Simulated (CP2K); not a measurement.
# SnSiNH7O (SMILES N[SiH2][SnH2][OH]) at AM1

What is the energy difference between two shapes of SnSiNH7O at AM1? 

The calculation is run with CP2K 2026.2.

2 further runs of the same task are left out: 1 that didn't finish, 1 set aside as unsound or not needed.

### 1 Starting point

SnSiNH7O: 11 atoms, total charge 0, spin state singlet. SMILES: `N[SiH2][SnH2][OH]`. The shape comes from GFN2-xTB, which is rough for such elements, and wasn't checked as a minimum. This is one conformer, not always the lowest.

Bond lengths: N1–Si2 1.701 Å, Si2–Sn3 2.524 Å, Sn3–O4 2.022 Å, N1–H5 1.009 Å, N1–H6 1.006 Å, Si2–H7 1.468 Å, Si2–H8 1.460 Å, Sn3–H9 1.739 Å, Sn3–H10 1.737 Å, O4–H11 0.953 Å. Some angles: N1–Si2–Sn3 101.7°, Si2–Sn3–O4 93.6°, N1–Si2–H7 119.0°, N1–Si2–H8 109.4°, Sn3–Si2–H7 105.9°, Sn3–Si2–H8 109.7°, Si2–N1–H5 117.2°, Si2–N1–H6 122.0°, Si2–Sn3–H9 124.5°, Si2–Sn3–H10 127.8°.

### 2 The energy at AM1

qs.inp

```
&GLOBAL
  PROJECT qs
  RUN_TYPE ENERGY
  PRINT_LEVEL MEDIUM
&END GLOBAL

&FORCE_EVAL
  METHOD QS
  &DFT
    CHARGE 0
    MULTIPLICITY 1
    &QS
      METHOD AM1
      EPS_DEFAULT 1.0E-10
      &SE
        &COULOMB
          CUTOFF [angstrom] 50
          RC_RANGE [angstrom] 0
        &END COULOMB
        &EXCHANGE
          CUTOFF [angstrom] 50
          RC_RANGE [angstrom] 0
        &END EXCHANGE
      &END SE
    &END QS
    ! isolated system
    &POISSON
      PERIODIC NONE
      POISSON_SOLVER ANALYTIC
    &END POISSON
    &SCF
      SCF_GUESS ATOMIC
      EPS_SCF 1.0E-06
      MAX_SCF 50
      &OT ON
        MINIMIZER DIIS
        PRECONDITIONER FULL_ALL
      &END OT
      &OUTER_SCF
        EPS_SCF 1.0E-06
        MAX_SCF 5
      &END OUTER_SCF
    &END SCF
    &PRINT
      &MOMENTS
        PERIODIC F
        REFERENCE COM
        MAX_MOMENT 1
      &END MOMENTS
      &MO_CUBES
        NLUMO 3
        NHOMO -1
        WRITE_CUBE F
      &END MO_CUBES
      &HIRSHFELD OFF
      &END HIRSHFELD
    &END PRINT
  &END DFT
  &SUBSYS
    ! vacuum box
    &CELL
      ABC [angstrom] 13.1 15.2 13.2
      PERIODIC NONE
    &END CELL
    &COORD
      UNIT bohr
      N     -0.8640206     3.1897065    -1.3046102
      Si     0.4253585     2.2142677     1.4743643
      Sn     1.3265499    -2.3794109     0.5591511
      O     -1.7339560    -2.7824516    -1.6925710
      H     -1.8473396     1.9013668    -2.3103981
      H     -1.5890329     4.9345095    -1.5225145
      H     -1.1395993     2.2406861     3.7639754
      H      2.7958309     3.5573716     1.9074518
      H      0.9534235    -4.8172331     2.7307865
      H      3.7456262    -3.6270836    -1.2752061
      H     -2.0728217    -4.4317479    -2.3303914
    &END COORD
    &TOPOLOGY
      &CENTER_COORDINATES
      &END CENTER_COORDINATES
    &END TOPOLOGY
  &END SUBSYS
&END FORCE_EVAL
```

Run with:

```
$ OMP_NUM_THREADS=1 cp2k.psmp -i qs.inp -o qs.out
```

What it wrote:

```text
CP2K| version string:                                       CP2K version 2026.2
[...]
 GLOBAL| Method name                                                        CP2K
[...]
 GLOBAL| Run type                                                         ENERGY
[...]
                             - Atoms:                                         11
[...]
                             - Spherical basis functions:                     23
[...]
 Number of electrons:                                                         26
[...]
     1 OT DIIS     0.15E+00    0.0     0.40446578       -24.2730967155 -2.43E+01
[...]
     8 OT DIIS     0.15E+00    0.0     0.00000025       -29.0210915214 -8.60E-11
  *** SCF run converged in     8 steps ***
  Core-core repulsion energy [eV]:                           1466.67387416902625
  Core Hamiltonian energy [eV]:                             -1269.02372265013764
  Two-electron integral energy [eV]:                        -1974.70842568573130
  Electronic energy [eV]:                                   -2256.37793549300341
  Total energy [eV]:                                         -789.70406132397716
  Atomic reference energy [eV]:                               789.10223149522074
  Heat of formation [kcal/mol]:                               -13.87852665229162
[...]
 SE_DIPOLE| Moment [Debye]         -0.49972649      -0.91502248      -1.22076296
 SE_DIPOLE| Derivative [a.u.]       0.00000000       0.00000000       0.00000000
 *** WARNING in qs_scf_post_se.F:140 :: Printing of MO cube files not ***
 *** implemented for Semi-Empirical method.                           ***
 ENERGY| Total FORCE_EVAL ( QS ) energy [hartree]            -29.021091521359956
[...]
```

It took 0.72 s on 1 thread of Arm Neoverse V1, shared host.

### 3 The distorted shape

job.inp

```
&GLOBAL
 PROJECT job
 RUN_TYPE ENERGY
 PRINT_LEVEL MEDIUM
&END GLOBAL

&FORCE_EVAL
 METHOD QUICKSTEP
 &DFT
  CHARGE 0
  MULTIPLICITY 1
  &QS
   METHOD AM1
   EPS_DEFAULT 1.0E-10
   &SE
    &COULOMB
     CUTOFF [angstrom] 50
     RC_RANGE [angstrom] 0
    &END COULOMB
    &EXCHANGE
     CUTOFF [angstrom] 50
     RC_RANGE [angstrom] 0
    &END EXCHANGE
   &END SE
  &END QS
  &POISSON
   PERIODIC NONE
   POISSON_SOLVER ANALYTIC
  &END POISSON
  ! SCF settings
  &SCF
   SCF_GUESS ATOMIC
   EPS_SCF 1.0E-06
   MAX_SCF 50
   &OT ON
    MINIMIZER DIIS
    PRECONDITIONER FULL_ALL
   &END OT
   &OUTER_SCF
    EPS_SCF 1.0E-06
    MAX_SCF 5
   &END OUTER_SCF
  &END SCF
  ! extra output
  &PRINT
   &MOMENTS
    PERIODIC F
    REFERENCE COM
    MAX_MOMENT 1
   &END MOMENTS
   &MO_CUBES
    NLUMO 3
    NHOMO -1
    WRITE_CUBE F
   &END MO_CUBES
   &HIRSHFELD OFF
   &END HIRSHFELD
  &END PRINT
 &END DFT
 &SUBSYS
  ! box in angstrom
  &CELL
   ABC [angstrom] 12.9 15.1 13.3
   PERIODIC NONE
  &END CELL
  &COORD
   UNIT bohr
   N     -0.8309239     3.1627231    -1.3313952
   Si     0.5080812     2.4507499     1.6106589
   Sn     1.4159529    -2.3901483     0.5147841
   O     -1.8388490    -2.7598524    -1.6935102
   H     -1.7715370     1.8988932    -2.4446310
   H     -1.6851198     4.9089094    -1.5963197
   H     -1.1270856     2.1430307     3.7370733
   H      2.7559350     3.4757185     1.9035268
   H      0.9131497    -4.7721254     2.6935230
   H      3.5956216    -3.6391023    -1.2196897
   H     -1.9677227    -4.4351249    -2.4459406
  &END COORD
  &TOPOLOGY
   &CENTER_COORDINATES
   &END CENTER_COORDINATES
  &END TOPOLOGY
 &END SUBSYS
&END FORCE_EVAL
```

Run with:

```
$ OMP_NUM_THREADS=1 cp2k.psmp -i job.inp -o job.out
```

What it wrote:

```text
CP2K| version string:                                       CP2K version 2026.2
[...]
 GLOBAL| Method name                                                        CP2K
[...]
 GLOBAL| Run type                                                         ENERGY
[...]
                             - Atoms:                                         11
[...]
                             - Spherical basis functions:                     23
[...]
 Number of electrons:                                                         26
[...]
     1 OT DIIS     0.15E+00    0.0     0.40195824       -24.2728945222 -2.43E+01
[...]
     6 OT DIIS     0.15E+00    0.0     0.00000068       -29.0098238772 -7.49E-10
  *** SCF run converged in     6 steps ***
  Core-core repulsion energy [eV]:                           1454.39847766231992
  Core Hamiltonian energy [eV]:                             -1265.73904043534708
  Two-electron integral energy [eV]:                        -1956.11378072370439
  Electronic energy [eV]:                                   -2243.79593079719962
  Total energy [eV]:                                         -789.39745313487936
  Atomic reference energy [eV]:                               789.10223149522074
  Heat of formation [kcal/mol]:                                -6.80797328175262
[...]
 SE_DIPOLE| Moment [Debye]         -0.93176467      -1.82041355      -1.44875936
 SE_DIPOLE| Derivative [a.u.]       0.00000000       0.00000000       0.00000000
 *** WARNING in qs_scf_post_se.F:140 :: Printing of MO cube files not ***
 *** implemented for Semi-Empirical method.                           ***
 ENERGY| Total FORCE_EVAL ( QS ) energy [hartree]            -29.009823877247698
[...]
```

Run time: 0.7 s. Hardware: 1 thread of Arm Neoverse V1, shared host.

### 4 Summary of results

Level: AM1.

| quantity | value |
| --- | --- |
| first shape: total energy | -29.02109 Eh |
| first shape: dipole moment | 1.61 D |
| first shape: heat of formation | -13.9 kcal/mol |
| distorted shape: total energy | -29.00982 Eh |
| distorted shape: dipole moment | 2.51 D |
| distorted shape: heat of formation | -6.8 kcal/mol |
| energy change with the atoms displaced | 0.307 eV |

With the atoms displaced the energy rises by 0.31 eV (7.1 kcal/mol). The first shape isn't relaxed at this level, so the change isn't measured from a minimum.
